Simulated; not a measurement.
# CrF2: a trial structure relaxed

Aim: relax a trial structure of CrF2 and see where it ends.

Method: DFT PBE+D3(BJ), scalar-relativistic, plane waves, PAW.

2 further runs of the same task are left out: 1 that didn't finish, 1 set aside as unsound or not needed.

## Step 1: The structure to begin with

It takes space group P-3m1 (No. 164, trigonal). The conventional cell has a = 3.472 Å, b = 3.472 Å, c = 5.685 Å, α = 90.00°, β = 90.00°, γ = 120.00°. Cr (site symmetry -3m) has 6 F at 2.46 Å as nearest neighbours. F (site symmetry 3m) has 3 Cr at 2.46 Å as nearest neighbours.

Coordinates:

```cif
data_structure
_symmetry_space_group_name_H-M 'P-3m1'
_symmetry_Int_Tables_number 164
_cell_length_a 3.4725
_cell_length_b 3.4725
_cell_length_c 5.6846
_cell_angle_alpha 90.000
_cell_angle_beta 90.000
_cell_angle_gamma 120.000
_cell_volume 59.36
loop_
_atom_site_label
_atom_site_type_symbol
_atom_site_symmetry_multiplicity
_atom_site_Wyckoff_symbol
_atom_site_fract_x
_atom_site_fract_y
_atom_site_fract_z
_atom_site_occupancy
Cr1 Cr 1 b 0.00000 0.00000 0.50000 1
F1 F 2 d 0.33333 0.66667 0.75161 1
```

A structure generator made this guess: close-packed anion layers stacked AB|A, with sites between them filled layer by layer (P-3m1, No. 164). Its size is a rough estimate.

## Step 2: The guess as it stands, on a coarse mesh

input.yaml

```yaml
crystal:
  lattice:
    - [3.47245051, 0.0, 0.0]
    - [-1.73622526, 3.00723036, 0.0]
    - [0.0, 0.0, 5.68460396]
  atoms:
    - { symbol: Cr, position: [0.0, 0.0, 0.5], spin: 3.0 }
    - { symbol: F, position: [0.33333333, 0.66666667, 0.75160827] }
    - { symbol: F, position: [0.66666667, 0.33333333, 0.24839173] }
basis:
  ecutwfc: 420
kpoints:
  mp_grid: { grid: [6, 6, 4] }
hamiltonian:
  xc: pbe
  dispersion: d3bj
scf:
  occupations: { method: gaussian, width: 0.1 }
  lower_state_search: "off"
output:
  forces: true
  stress: true
  eigenvalues: true
  populations: true
magnetization:
  spin_polarized: true
```

The run is started by

```sh
$ dft run input.yaml --threads 1 --pin off --max-ram 2560MiB --backend cpu --events-out ev --progress --plain --runs-dir out
```

Log, shortened:

```text
Warning: RAYON_NUM_THREADS=1 ignored (pool sized by the plan → 1); use --threads N
[...]
Pseudopotentials: kind: paw
Pseudopotential: Cr, paw, valence charge 14, recommended cutoff 420 eV (normal), Cr.paw
Pseudopotential: F, paw, valence charge 7, recommended cutoff 420 eV (normal), F.paw
Functional definition: PBE
[...]
Crystal: 3 atoms, lattice volume = 59.361 Å³
Basis set: ecut = 420 eV, 1129 PW (Γ), exchange–correlation on 48×48×80 points (8 copies of the dense FFT grid, shifted against one another)
Bands: 20, of which v1, the nominal top of the filled ones, is band 14 counted from 1 (13 counted from 0)
Symmetry: 12 space group operations
Space group: P-3m1 (ITA 164), of the structure as read, at distance tolerance 3.9e-5 Å
Magnetic group: BNS 164.85 (UNI 1315), of the structure as read, at distance tolerance 3.9e-5 Å
k-points: 24 of 144
[...]
Starting moments: Σ|m| = 3 μB on 1 of 3 sites
[...]
SCF iter   1: F=—  HF=-5007.104554 eV  |F-HF|=—  |Δ(HF+E_count)|=         —  Δρ=3.97e-1 (↑2.74e-1 ↓3.97e-1)  dr2=3.37e2  dr2_m=3.52e0  M=0.722 μB ∫|m|=0.722 μB  β_m=0.30  ethr=3.10e-3  ⟨swp⟩=5.3  Hψ=4161  notcnv=0
[...]
spin-set hold released at iteration 3 (the charge has settled, or the pull on large starting moments outlasts its swing): the magnetisation degrees of freedom join the quasi-Newton model from the next iteration; the mixer history was flushed
[...]
SCF iter  13: F=-4993.528109 eV  HF=-4993.528109 eV  |F-HF|=1.81e-8  |Δ(HF+E_count)|=   4.17e-8  Δρ=3.78e-6 (↑3.78e-6 ↓2.51e-6)  dr2=2.04e-8  dr2_m=2.82e-9  M=4.000 μB ∫|m|=4.066 μB  ethr=3.57e-10  ⟨swp⟩=2.5  Hψ=3250  notcnv=0
[...]
SCF converged after 13 iterations
Magnetization: 4.0000 μB (16.0000 up, 12.0000 down)
Absolute magnetization: 4.0676 μB (∫|ρ↑−ρ↓|, with the PAW one-centre terms)
Spin contamination: 0.0330 ħ² per cell (⟨S²⟩ above its minimum at these occupations)
Per-site moments (μB) at R_I (Å): [(3.558407260511164, 1.015876481246521), (-0.005777587021878211, 1.0158764812465213), (-0.005777587021878527, 1.015876481246521)]
Free energy (F): -4993.528109 eV
[...]
E sigma→0 (E₀):  -4993.508017 eV
Entropy (-TS):   -0.040184 eV (-13.395 meV/atom)
Fermi energy:    1.956972 eV
[...]
--- Forces (eV/Å), atoms counted from 1 ---
  atom   1  Cr     0.00000000    -0.00000000     0.00000000
  atom   2  F     -0.00000000     0.00000000    -2.61076678
  atom   3  F      0.00000000    -0.00000000     2.61076678
[...]
--- Stress (GPa, compression-positive) ---
      -12.734060      -0.000000      -0.000000
       -0.000000     -12.734060       0.000000
       -0.000000       0.000000     -21.027921
  P = ⅓ Tr σ = -15.4987 GPa (-154.987 kbar)
--- Band table (eV; the first three rows and the last of 48) ---
  k-point 0 ↑: bands = ["-70.9163", "-42.2672", "-42.2635", "-42.2635", "-20.0390", "-19.8960", "-2.8595", "-1.7105", "-1.7105", "-1.0648", "-1.0648", "-1.0522", "0.8341", "0.8341", "0.9257", "1.9472", "1.9472", "3.0210", "8.2357", "10.9482"]
[...]
--- Löwdin populations: 3 sites ---
  site symbol       q [e]    m [muB]
     0     Cr     12.7087     3.9345
     1      F      7.5657    -0.0011
     2      F      7.5657    -0.0011
  spilling = 0.005708 (of n_electrons = 28.000000)
```

It took 5.2 s on 1 thread of Arm Neoverse V2, shared host; peak memory 0.32 GiB.

Site by site:

```tsv
atom	moment in the atom's sphere (μB)	Löwdin electrons
Cr1	3.56	12.71
F2	-0.01	7.57
F3	-0.01	7.57
```

The Löwdin counts miss 0.16 of the 28 electrons, which the atomic orbitals do not span, so they are no charges.

Read-out: pressure -15.5 GPa, largest force 2.61 eV/Å, gap on this mesh none (metal). A cheap, loose relaxation comes first.

## Step 3: Rough relaxation on the coarse mesh

Edit input.yaml of step 2 so:

```diff
@@ -26 +26,6 @@
   spin_polarized: true
+relax:
+  adjacent_minimum: "off"
+  f_tol: 0.04
+  max_steps: 70
+  cell: { stress_tol: 0.4 }
```

The run is started by

```sh
$ dft run input.yaml --threads 1 --pin off --max-ram 2560MiB --backend cpu --events-out ev --progress --plain --runs-dir out
```

Log:

```text
Warning: RAYON_NUM_THREADS=1 ignored (pool sized by the plan → 1); use --threads N
Engine: dft, aarch64-unknown-linux-gnu
[... 4 set-up lines as earlier in the session ...]
  parameter kappa = 0.804
  parameter beta = 0.06672455060314922
  exchange = pbe_x(kappa = kappa, mu = beta*pi^2/3)
  correlation = pbe_c(beta = beta)
Crystal: 3 atoms, lattice volume = 59.361 Å³
Basis set: ecut = 420 eV, 1129 PW (Γ), exchange–correlation on 48×48×80 points (8 copies of the dense FFT grid, shifted against one another)
Bands: 20, of which v1, the nominal top of the filled ones, is band 14 counted from 1 (13 counted from 0)
[... 2 set-up lines as earlier in the session ...]
Magnetic group: BNS 164.85 (UNI 1315), of the structure as read, at distance tolerance 3.9e-5 Å
k-points: 24 of 144
Non-local potential: Cr, projectors of the file, l = 0: 3, l = 1: 2, l = 2: 3, l = 3: 1
Non-local potential: F, projectors of the file, l = 0: 2, l = 1: 2, l = 2: 1
PAW form: soft (Blöchl's): semilocal exchange-correlation on the pseudo side does not see the compensation charge
PAW one-centre angular grid: Cr, 590 points (default); XC on 64 Gauss nodes
PAW one-centre angular grid: F, 110 points (default); XC on 64 Gauss nodes
Initial density: superposition of atomic densities (chi_scale 0.1, normalization cell, long waves kept (reshape's long-wave potential 0.74 eV rms))
Starting moments: Σ|m| = 3 μB on 1 of 3 sites
Initial wavefunctions: pseudopotential atomic-orbital guess
Functional: x = pbe(κ = 0.804, μ = 0.2195149727645171), c = pbe(β = 0.06672455060314922)
SCF iter   1: F=—  HF=-5007.104554 eV  |F-HF|=—  |Δ(HF+E_count)|=         —  Δρ=3.97e-1 (↑2.74e-1 ↓3.97e-1)  dr2=3.37e2  dr2_m=3.52e0  M=0.722 μB ∫|m|=0.722 μB  β_m=0.30  ethr=3.10e-3  ⟨swp⟩=5.3  Hψ=4161  notcnv=0
preconditioner: auto → none  [metal: Δε(μ)=0.027 eV  Ē_g=9.636 eV  σ=0.100 eV  W_gap=0.15  n_scr=22 (ndim 8)  ℏωp=21.6 eV  f_vac=0.228  D(μ)=6.28/eV (n_scr^D=96)  sad-step TF]
SCF iter   2: F=—  HF=-5003.709734 eV  |F-HF|=—  |Δ(HF+E_count)|=    3.39e0  Δρ=1.96e-1 (↑1.96e-1 ↓1.47e-1)  dr2=5.65e1  dr2_m=5.53e-1  M=2.388 μB ∫|m|=2.388 μB  β_m=0.30  ethr=3.10e-3  ⟨swp⟩=4.1  Hψ=3301  notcnv=0  defer=37
SCF iter   3: F=—  HF=-4995.392749 eV  |F-HF|=—  |Δ(HF+E_count)|=    8.32e0  Δρ=1.03e-1 (↑6.59e-2 ↓1.03e-1)  dr2=1.34e1  dr2_m=7.62e-1  M=3.827 μB ∫|m|=3.827 μB  β_m=0.30  ethr=3.10e-3  ⟨swp⟩=3.2  Hψ=2451  notcnv=0  defer=40
Mixer restart at iter 3: flushing history
spin-set hold released at iteration 3 (the charge has settled, or the pull on large starting moments outlasts its swing): the magnetisation degrees of freedom join the quasi-Newton model from the next iteration; the mixer history was flushed
SCF iter   4: F=—  HF=-4993.385791 eV  |F-HF|=—  |Δ(HF+E_count)|=    2.01e0  Δρ=8.86e-2 (↑8.86e-2 ↓4.61e-2)  dr2=3.48e0  dr2_m=1.91e0  M=4.000 μB ∫|m|=4.088 μB  β_m=0.27  ethr=3.10e-3  ⟨swp⟩=3.2  Hψ=2478  notcnv=0  defer=51
SCF iter   5: F=—  HF=-4993.143259 eV  |F-HF|=—  |Δ(HF+E_count)|=   2.43e-1  Δρ=4.63e-2 (↑3.81e-2 ↓4.63e-2)  dr2=3.56e-1  dr2_m=8.92e-1  M=4.000 μB ∫|m|=4.010 μB  β_m=0.25  ethr=3.10e-3  ⟨swp⟩=2.8  Hψ=2178  notcnv=0  defer=50
SCF iter   6: F=—  HF=-4993.512486 eV  |F-HF|=—  |Δ(HF+E_count)|=   3.69e-1  Δρ=2.76e-2 (↑2.76e-2 ↓2.41e-2)  dr2=5.09e-1  dr2_m=2.44e-1  M=4.000 μB ∫|m|=4.063 μB  β_m=0.39  ethr=1.27e-3  ⟨swp⟩=2.2  Hψ=1821  notcnv=0  defer=50
SCF iter   7: F=—  HF=-4993.614672 eV  |F-HF|=—  |Δ(HF+E_count)|=   1.02e-1  Δρ=1.51e-2 (↑1.51e-2 ↓1.19e-2)  dr2=5.17e-1  dr2_m=5.57e-3  M=4.000 μB ∫|m|=4.114 μB  β_m=0.45  ethr=1.27e-3  ⟨swp⟩=2.0  Hψ=1463  notcnv=0  defer=50
SCF iter   8: F=—  HF=-4993.530439 eV  |F-HF|=—  |Δ(HF+E_count)|=   8.42e-2  Δρ=2.92e-3 (↑2.92e-3 ↓2.18e-3)  dr2=1.53e-2  dr2_m=1.18e-3  M=4.000 μB ∫|m|=4.071 μB  β_m=0.71  ethr=1.27e-3  ⟨swp⟩=2.7  Hψ=1505  notcnv=0  defer=50
SCF iter   9: F=—  HF=-4993.528093 eV  |F-HF|=—  |Δ(HF+E_count)|=   2.35e-3  Δρ=4.77e-4 (↑2.94e-4 ↓4.77e-4)  dr2=1.38e-4  dr2_m=4.65e-5  M=4.000 μB ∫|m|=4.063 μB  β_m=0.71  ethr=5.48e-5  ⟨swp⟩=1.4  Hψ=1287  notcnv=0  defer=48
SCF iter  10: F=—  HF=-4993.528153 eV  |F-HF|=—  |Δ(HF+E_count)|=   6.01e-5  Δρ=4.42e-4 (↑2.06e-4 ↓4.42e-4)  dr2=3.03e-4  dr2_m=1.68e-5  M=4.000 μB ∫|m|=4.063 μB  β_m=0.71  ethr=4.93e-7  ⟨swp⟩=2.0  Hψ=1309  notcnv=0  defer=48
SCF iter  11: F=—  HF=-4993.528106 eV  |F-HF|=—  |Δ(HF+E_count)|=   4.77e-5  Δρ=4.42e-5 (↑3.75e-5 ↓4.42e-5)  dr2=2.15e-7  dr2_m=8.58e-7  M=4.000 μB ∫|m|=4.065 μB  β_m=0.86  ethr=4.93e-7  ⟨swp⟩=2.0  Hψ=1241  notcnv=0  defer=48
SCF iter  12: F=—  HF=-4993.528109 eV  |F-HF|=—  |Δ(HF+E_count)|=   3.64e-6  Δρ=2.40e-5 (↑2.40e-5 ↓3.98e-6)  dr2=2.78e-7  dr2_m=7.52e-8  M=4.000 μB ∫|m|=4.065 μB  β_m=0.79  ethr=3.57e-10  ⟨swp⟩=8.2  Hψ=4637  notcnv=0
SCF iter  13: F=-4993.528109 eV  HF=-4993.528109 eV  |F-HF|=1.80e-8  |Δ(HF+E_count)|=   4.17e-8  Δρ=3.78e-6 (↑3.78e-6 ↓2.51e-6)  dr2=2.04e-8  dr2_m=2.82e-9  M=4.000 μB ∫|m|=4.066 μB  ethr=3.57e-10  ⟨swp⟩=2.5  Hψ=3249  notcnv=0
SCF 1 converged in 13 iterations: F = -4993.528109 eV  dr2 = 2.04e-8
relax step   1: F+E_penalty+E_count = -4993.52810936 eV  Δ(F+E_penalty+E_count) = +0.000e0 eV  max|allowed force component| = 2.611e0 eV/Å  Δτ_max = 0.0000 Å  P = -15.499 GPa  Ω = 59.361 Å³  (13 SCF iters, dr2 threshold 1.00e-7 eV, accepted)
[... from here on, the SCF cycles and remarks between the steps are left out ...]
relax step   2: F+E_penalty+E_count = -4994.78200752 eV  Δ(F+E_penalty+E_count) = -1.254e0 eV  max|allowed force component| = 1.799e0 eV/Å  Δτ_max = 0.1949 Å  P = -11.538 GPa  Ω = 55.192 Å³  energy of the carried Pulay correction = +1.204e-2 eV  (8 SCF iters, dr2 threshold 3.00e-7 eV, accepted)
relax step   3: F+E_penalty+E_count = -4995.45234112 eV  Δ(F+E_penalty+E_count) = -6.703e-1 eV  max|allowed force component| = 3.847e-1 eV/Å  Δτ_max = 0.1949 Å  P = -1.284 GPa  Ω = 50.058 Å³  energy of the carried Pulay correction = +2.813e-2 eV  (7 SCF iters, dr2 threshold 3.00e-7 eV, accepted)
relax step   4: F+E_penalty+E_count = -4995.48549253 eV  Δ(F+E_penalty+E_count) = -3.315e-2 eV  max|allowed force component| = 6.056e-3 eV/Å  Δτ_max = 0.0702 Å  P = +0.477 GPa  Ω = 50.288 Å³  energy of the carried Pulay correction = +2.738e-2 eV  (7 SCF iters, dr2 threshold 3.00e-7 eV, accepted)
relax step   5: F+E_penalty+E_count = -4995.49237760 eV  Δ(F+E_penalty+E_count) = -6.885e-3 eV  max|allowed force component| = 4.761e-3 eV/Å  Δτ_max = 0.0017 Å  P = -0.440 GPa  Ω = 50.232 Å³  energy of the carried Pulay correction = +2.756e-2 eV  (6 SCF iters, dr2 threshold 3.00e-7 eV, accepted)
relax step   6: F+E_penalty+E_count = -4995.50630549 eV  Δ(F+E_penalty+E_count) = -1.393e-2 eV  max|allowed force component| = 3.066e-2 eV/Å  Δτ_max = 0.0259 Å  P = -0.771 GPa  Ω = 48.636 Å³  energy of the carried Pulay correction = +3.286e-2 eV  (7 SCF iters, dr2 threshold 3.00e-7 eV, accepted)
relax step   7: F+E_penalty+E_count = -4995.53272729 eV  Δ(F+E_penalty+E_count) = -2.642e-2 eV  max|allowed force component| = 6.774e-2 eV/Å  Δτ_max = 0.0548 Å  P = -0.445 GPa  Ω = 45.781 Å³  energy of the carried Pulay correction = +4.274e-2 eV  (8 SCF iters, dr2 threshold 3.00e-7 eV, accepted)
relax step   8: F+E_penalty+E_count = -4995.55877246 eV  Δ(F+E_penalty+E_count) = -2.605e-2 eV  max|allowed force component| = 1.015e-1 eV/Å  Δτ_max = 0.0586 Å  P = -0.052 GPa  Ω = 42.973 Å³  energy of the carried Pulay correction = +5.300e-2 eV  (7 SCF iters, dr2 threshold 3.00e-7 eV, accepted)
relax step   9: F+E_penalty+E_count = -4995.57930026 eV  Δ(F+E_penalty+E_count) = -2.053e-2 eV  max|allowed force component| = 6.641e-2 eV/Å  Δτ_max = 0.0753 Å  P = +0.450 GPa  Ω = 40.149 Å³  energy of the carried Pulay correction = +6.390e-2 eV  (7 SCF iters, dr2 threshold 3.00e-7 eV, accepted)
relax step  10: F+E_penalty+E_count = -4995.55959278 eV  Δ(F+E_penalty+E_count) = +1.971e-2 eV  max|allowed force component| = 1.157e-1 eV/Å  Δτ_max = 0.0445 Å  P = +1.258 GPa  Ω = 40.223 Å³  energy of the carried Pulay correction = +6.361e-2 eV  (7 SCF iters, dr2 threshold 3.00e-7 eV, rejected (line search))
relax step  11: F+E_penalty+E_count = -4995.57996736 eV  Δ(F+E_penalty+E_count) = -6.671e-4 eV  max|allowed force component| = 1.951e-3 eV/Å  Δτ_max = 0.0134 Å  P = -0.041 GPa  Ω = 40.137 Å³  energy of the carried Pulay correction = +6.395e-2 eV  (8 SCF iters, accepted)
relax step  12: F+E_penalty+E_count = -4995.56916152 eV  Δ(F+E_penalty+E_count) = +1.081e-2 eV  max|allowed force component| = 4.290e-4 eV/Å  Δτ_max = 0.0000 Å  P = -0.623 GPa  Ω = 40.137 Å³  stress off target by 6.52e-1 GPa  SCF on the basis re-selected at this cell (its energy is not comparable with the rows above)  (6 SCF iters)
relax step  13: F+E_penalty+E_count = -4995.57498210 eV  Δ(F+E_penalty+E_count) = -5.821e-3 eV  max|allowed force component| = 3.139e-3 eV/Å  Δτ_max = 0.0256 Å  P = +0.162 GPa  Ω = 39.067 Å³  energy of the carried Pulay correction = +4.276e-3 eV  (6 SCF iters, dr2 threshold 3.00e-7 eV, accepted)
relax step  14: F+E_penalty+E_count = -4995.57130733 eV  Δ(F+E_penalty+E_count) = +3.675e-3 eV  max|allowed force component| = 3.989e-3 eV/Å  Δτ_max = 0.0000 Å  P = -0.008 GPa  Ω = 39.067 Å³  stress off target by 7.94e-2 GPa  SCF on the basis re-selected at this cell (its energy is not comparable with the rows above)  (6 SCF iters)
basis re-selected at this cell: Δ(F+E_penalty+E_count) = +3.675e-3 eV, ΔP = -0.170 GPa vs the last step (what re-selecting the basis moved, of the pressure what is left beyond the Pulay correction that the steps carried, after the strain that the cell walked since its last selection, with what the two solves' SCF thresholds leave and, on support functions, any second-order correction that the steps lacked; it is no measure of the basis error at this ecutwfc). The dense FFT grid was sized anew with the basis: this SCF ran on 24×24×27 points, the steps before it on 24×24×30, so part of this shift can come from that change (see relax.cell in the input reference). This SCF's stress stands 7.94e-2 GPa from its target on what of the cell is left free (relax.cell.stress_tol is 4.00e-1 GPa) and its largest allowed force component is 3.99e-3 eV/Å (relax.f_tol is 4.00e-2 eV/Å): within both
SCF converged after 6 iterations
Magnetization: 4.0000 μB (16.0000 up, 12.0000 down)
Absolute magnetization: 4.0232 μB (∫|ρ↑−ρ↓|, with the PAW one-centre terms)
Spin contamination: 0.0133 ħ² per cell (⟨S²⟩ above its minimum at these occupations)
Per-site moments (μB) at R_I (Å): [(3.242556354175294, 0.8737792364987379), (0.029996359776878048, 0.8737792364987381), (0.02999635977687849, 0.8737792364987379)]
Free energy (F): -4995.571307 eV
Harris-Foulkes:  -4995.571307 eV  (|F-HF|=2.73e-12)
Internal energy: -4995.559396 eV  (E = F + TS)
E sigma→0 (E₀):  -4995.565352 eV
Entropy (-TS):   -0.011911 eV (-3.970 meV/atom)
Fermi energy:    8.331592 eV
--- Per-component energies (eV) ---
  E_band       = -357.740964
  E_kinetic    = 753.588276
  E_local      = -3109.064172  (includes V_loc(G=0)·N_el)
  E_nonlocal   = 233.610260
  E_hartree    = 1260.539289
  E_xc         = -296.153036
  E_vxc        = -378.403324  (∫ρ·V_xc dr)
  E_paw        = -1601.363594  (= ΣΔE_a)
  E_vpaw       = -378.555351  (= ΣTr[D̂ρ^β])
  E_aug_tail   = 0.004486  (compensation charges beyond the density's cutoff)
  E_ewald      = -2236.215502
  E_disp       = -0.505404  (pairwise vdW)
  E_smearing   = -0.011911  (= −TS)
  E_closure    = -0.000000  (closes the sum)
  Σ components = -4995.571307   (vs F -4995.571307, Δ=0.00e0)
--- Forces (eV/Å), atoms counted from 1 ---
  atom   1  Cr    -0.00000000     0.00000000     0.00000000
  atom   2  F     -0.00000000     0.00000000     0.00398868
  atom   3  F      0.00000000    -0.00000000    -0.00398868
  max |Σ_I F_I| component: 4.63e-18 eV/Å
--- Stress (GPa, compression-positive) ---
        0.027550      -0.000000       0.000000
       -0.000000       0.027550       0.000000
        0.000000       0.000000      -0.079381
  P = ⅓ Tr σ = -0.0081 GPa (-0.081 kbar)
--- Band table (eV; the first three rows and the last of 48) ---
  k-point 0 ↑: bands = ["-65.0955", "-36.4857", "-36.4857", "-36.4691", "-17.5093", "-16.5438", "0.3130", "0.3130", "0.3280", "2.1446", "2.1446", "2.8012", "6.5310", "6.5310", "6.8218", "8.7382", "8.7382", "9.2383", "14.8641", "20.5024"]
  k-point 1 ↑: bands = ["-65.0955", "-36.4857", "-36.4857", "-36.4703", "-17.4384", "-16.6191", "0.3564", "0.3564", "0.5447", "2.0884", "2.0884", "2.3137", "6.4981", "6.4981", "7.0142", "8.7677", "8.7677", "9.9474", "13.8218", "21.2675"]
  k-point 2 ↑: bands = ["-65.0955", "-36.4856", "-36.4856", "-36.4715", "-17.3513", "-16.7105", "0.4030", "0.4030", "0.9386", "1.6854", "2.0295", "2.0295", "6.4650", "6.4650", "7.1776", "8.7976", "8.7976", "11.6135", "11.8455", "21.7699"]
  k-point 23 ↓: bands = ["-61.2032", "-32.7620", "-32.7620", "-32.5431", "-16.8436", "-16.8436", "0.4012", "0.4012", "0.6405", "1.6671", "2.4641", "2.4641", "10.5145", "10.5145", "10.5667", "10.9692", "10.9692", "15.3906", "18.2439", "18.6113"]
--- Relaxed structure (12 steps of the walk, 11 accepted, 2 SCFs on fresh bases) ---
  F+E_penalty+E_count = -4995.57130733 eV   max|allowed force component| = 3.989e-3 eV/Å   (the final SCF, on the basis selected at the relaxed cell)
  cell:  # Å, volume = 39.0667 Å³
    - [3.3495473345786375, 2.7845784792124763e-9, -2.108113173846098e-17]
    - [-1.6747736697008342, 2.900793081531265, 4.216226353763166e-17]
    - [-3.451104189690775e-17, 5.977487798758247e-17, 4.020716643919709]
  atoms:
    - { symbol: Cr, position: [3.3641855665407655e-34, 0.0, 0.5] }
    - { symbol: F, position: [0.33333333333333337, 0.6666666666666667, 0.7149843444710864] }
    - { symbol: F, position: [0.6666666666666666, 0.3333333333333333, 0.2850156555289138] }
--- Löwdin populations: 3 sites ---
  site symbol       q [e]    m [muB]
     0     Cr     12.7804     3.8571
     1      F      7.5501     0.0422
     2      F      7.5501     0.0422
  spilling = 0.004263 (of n_electrons = 28.000000)
```

It took 43 s on 1 thread of Arm Neoverse V2, shared host; peak memory 0.34 GiB.

Step by step:

```csv
step,energy from step 1 (eV/cell),largest force component (eV/Å),pressure (GPa),volume (Å³)
1,0.0000,2.6108,-15.50,59.36
2,-1.2539,1.7985,-11.54,55.19
3,-1.9242,0.3847,-1.28,50.06
4,-1.9574,0.0061,0.48,50.29
5,-1.9643,0.0048,-0.44,50.23
6,-1.9782,0.0307,-0.77,48.64
7,-2.0046,0.0677,-0.44,45.78
8,-2.0307,0.1015,-0.05,42.97
9,-2.0512,0.0664,0.45,40.15
10,-2.0315,0.1157,1.26,40.22
11,-2.0519,0.0020,-0.04,40.14
12,-2.0411,0.0004,-0.62,40.14
13,-2.0469,0.0031,0.16,39.07
14,-2.0432,0.0040,-0.01,39.07
```

Step 1 is the start. Steps 12, 14 each repeat the geometry before them on a plane-wave basis chosen anew, so the energy can jump there without any move. Step 10 was tried and not accepted.

|  | before | after | change |
| --- | --- | --- | --- |
| a (Å) | 3.472 | 3.350 | -3.5 % |
| b (Å) | 3.472 | 3.350 | -3.5 % |
| c (Å) | 5.685 | 4.021 | -29.3 % |
| volume (Å³/atom) | 19.79 | 13.02 | -34.2 % |
| shortest distance (Å) | 2.463 | 2.118 | -14.0 % |
| space group (0.01 Å) | P-3m1 | P-3m1 | same |

The run keeps the 12 symmetry operations of the start, so it could not have lowered the symmetry.

By site:

```tsv
atom	moment in the atom's sphere (μB)	Löwdin electrons
Cr1	3.24	12.78
F2	0.03	7.55
F3	0.03	7.55
```

(Part 1 of 2 ends here.)
